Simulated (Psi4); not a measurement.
# CH4Sb (SMILES [CH3][SbH]): U-wB97X-D/def2-TZVPD (core potential, sweep point 8)

What is the vertical ionisation energy of CH4Sb at U-wB97X-D/def2-TZVPD (core potential, sweep point 8)? 

Program for the calculation: Psi4 1.11.

**1. The molecule**

CH4Sb: 6 atoms, total charge 0, spin state doublet. SMILES: `[CH3][SbH]`. The coordinates come from a PBE0-D4/def2-TZVP relaxation.

Bond lengths: C1–Sb2 2.162 Å, C1–H3 1.090 Å, C1–H4 1.089 Å, C1–H5 1.090 Å, Sb2–H6 1.716 Å. Angles: C1–Sb2–H6 92.8°, Sb2–C1–H3 109.9°, Sb2–C1–H4 109.1°, Sb2–C1–H5 109.9°, H3–C1–H4 109.4°, H3–C1–H5 109.1°, H4–C1–H5 109.5°.

**2. A single-point energy at U-wB97X-D/def2-TZVPD (core potential, sweep point 8)**

Contents of calc.in:

```
memory 1600 mb

molecule mol {
  0 2
  C     -0.222200    -0.364200    -0.463900
  Sb     0.247900     0.031100     1.609100
  H     -0.906500     0.396400    -0.840600
  H     -0.691100    -1.344500    -0.542000
  H      0.690200    -0.349600    -1.060500
  H      0.924000     1.566800     1.251600
  units angstrom
  symmetry c1
}

set reference uks
set puream true
set scf_type pk
set dft_radial_points 250
set dft_spherical_points 1202
set maxiter 150

e, wfn = energy('wb97x-d/def2-TZVPD', return_wfn=True)
print_variables()
```

Launch:

```sh
$ psi4 calc.in calc.out -n 1
```

calc.out:

```text
Psi4 1.11 release

   => Loading Basis Set <=

    Name: DEF2-TZVPD
    Role: ORBITAL
    Keyword: BASIS

    !!!  WARNING: ECP capability is in beta. Please check occupations closely.  !!!

   => WB97X-D: Empirical Dispersion <=

    Chai and Head-Gordon Dispersion Correction

        s6 =       1.000000

         ---------------------------------------------------------
                                   SCF
                              UKS Reference
                        1 Threads,   1525 MiB Core
         ---------------------------------------------------------

  ==> Geometry <==

    Molecular point group: c1
    Full point group: C1

    Geometry (in Angstrom), charge = 0, multiplicity = 2:

[... 148 lines left out ...]
   @UKS iter SAD:  -278.86965281439251   -2.78870e+02   0.00000e+00
[... 4 lines left out ...]
   @UKS iter   5:  -280.80976639454610   -4.77090e-04   3.74800e-05 DIIS
[... 4 lines left out ...]
  Energy and wave function converged.
[... 12 lines left out ...]
   @S   Observed:                5.000000000E-01
[... 52 lines left out ...]
    Two-Electron Energy =                 275.6039940072618606
[... 27 lines left out ...]
 Dipole X            :          4.0634617           -4.1561181           -0.0926565
[... 27 lines left out ...]
  "SCF TOTAL ENERGY"                     =>    -280.809801151158
[... 6 lines left out ...]
  Array Variable Map:
  ----------------------------------------------------------------------------
  "CURRENT DIPOLE"                       =>      -0.092656454355 ... -0.246420249677 1 by 3
  "SCF DIPOLE"                           =>      -0.092656454355 ... -0.246420249677 1 by 3
  "SCF TOTAL ENERGIES"                   =>    -278.869652814393 ... -280.809801151158 1 by 10

    Psi4 run time: 0:02:40.73
```

It took 2.7 min on 1 thread of AMD EPYC 7R43 (Zen 3), shared host; peak memory 1.3 GiB.

**3. The singlet cation, same level**

Contents of job.in:

```
memory 1600 mb

molecule {
  1 1
  C     -0.222200    -0.364200    -0.463900
  Sb     0.247900     0.031100     1.609100
  H     -0.906500     0.396400    -0.840600
  H     -0.691100    -1.344500    -0.542000
  H      0.690200    -0.349600    -1.060500
  H      0.924000     1.566800     1.251600
  symmetry c1
}

set globals {
  basis                def2-TZVPD
  puream               true
  scf_type             pk
  dft_radial_points    250
  dft_spherical_points 1202
}

energy_value, wavefunction = energy("wb97x-d", return_wfn=True)
print_variables()
```

Launch:

```sh
$ psi4 job.in job.out -n 1
```

job.out:

```text
Psi4 1.11 release

   => Loading Basis Set <=

    Name: DEF2-TZVPD
    Role: ORBITAL
    Keyword: BASIS

    !!!  WARNING: ECP capability is in beta. Please check occupations closely.  !!!

   => WB97X-D: Empirical Dispersion <=

    Chai and Head-Gordon Dispersion Correction

        s6 =       1.000000

         ---------------------------------------------------------
                                   SCF
                              RKS Reference
                        1 Threads,   1525 MiB Core
         ---------------------------------------------------------

  ==> Geometry <==

    Molecular point group: c1
    Full point group: C1

    Geometry (in Angstrom), charge = 1, multiplicity = 1:

[... 148 lines left out ...]
   @RKS iter SAD:  -278.86965281439251   -2.78870e+02   0.00000e+00
[... 3 lines left out ...]
   @RKS iter   4:  -280.51571987295665   -2.12872e-03   1.75184e-04 ADIIS/DIIS
[... 3 lines left out ...]
   @RKS iter   8:  -280.51600754711711   -2.67266e-07   8.33818e-07 DIIS
[... 37 lines left out ...]
    Nuclear Repulsion Energy =             65.4982778130285226
[... 3 lines left out ...]
    Empirical Dispersion Energy =          -0.0014931520592998
[... 17 lines left out ...]
 Dipole Y            :          2.1211886           -2.1147617            0.0064269
[... 26 lines left out ...]
  "SCF TOTAL ENERGY"                     =>    -280.516007547117
[... 6 lines left out ...]
  Array Variable Map:
  ----------------------------------------------------------------------------
  "CURRENT DIPOLE"                       =>      -0.062623577830 ... -0.479835916284 1 by 3
  "SCF DIPOLE"                           =>      -0.062623577830 ... -0.479835916284 1 by 3
  "SCF TOTAL ENERGIES"                   =>    -278.869652814393 ... -280.516007547117 1 by 9

    Psi4 run time: 0:01:25.47
```

Run time: 87 s. Hardware: 1 thread of AMD EPYC 7R43 (Zen 3), shared host; peak memory 1.3 GiB.

**4. Outcome**

At U-wB97X-D/def2-TZVPD (core potential, sweep point 8):

| quantity | value |
| --- | --- |
| doublet CH4Sb: total energy | -280.80980 Eh |
| doublet CH4Sb: dipole moment | 0.74 D |
| doublet CH4Sb: HOMO energy (highest over α and β) | -7.51 eV |
| doublet CH4Sb: LUMO energy (lowest over α and β) | -1.43 eV |
| doublet CH4Sb: dispersion energy | -3.92 kJ/mol |
| doublet CH4Sb: ⟨S²⟩ | 0.752 |
| singlet cation: total energy | -280.51601 Eh |
| singlet cation: HOMO energy | -15.75 eV |
| singlet cation: LUMO energy | -8.53 eV |
| singlet cation: HOMO–LUMO gap | 7.22 eV |
| singlet cation: dispersion energy | -3.92 kJ/mol |
| vertical ionisation energy (to the singlet cation) | 7.995 eV |

In words: The vertical ionisation energy comes to 7.99 eV (771 kJ/mol). −ε(HOMO) before ionisation, 7.51 eV, is 0.49 eV below this ionisation energy.
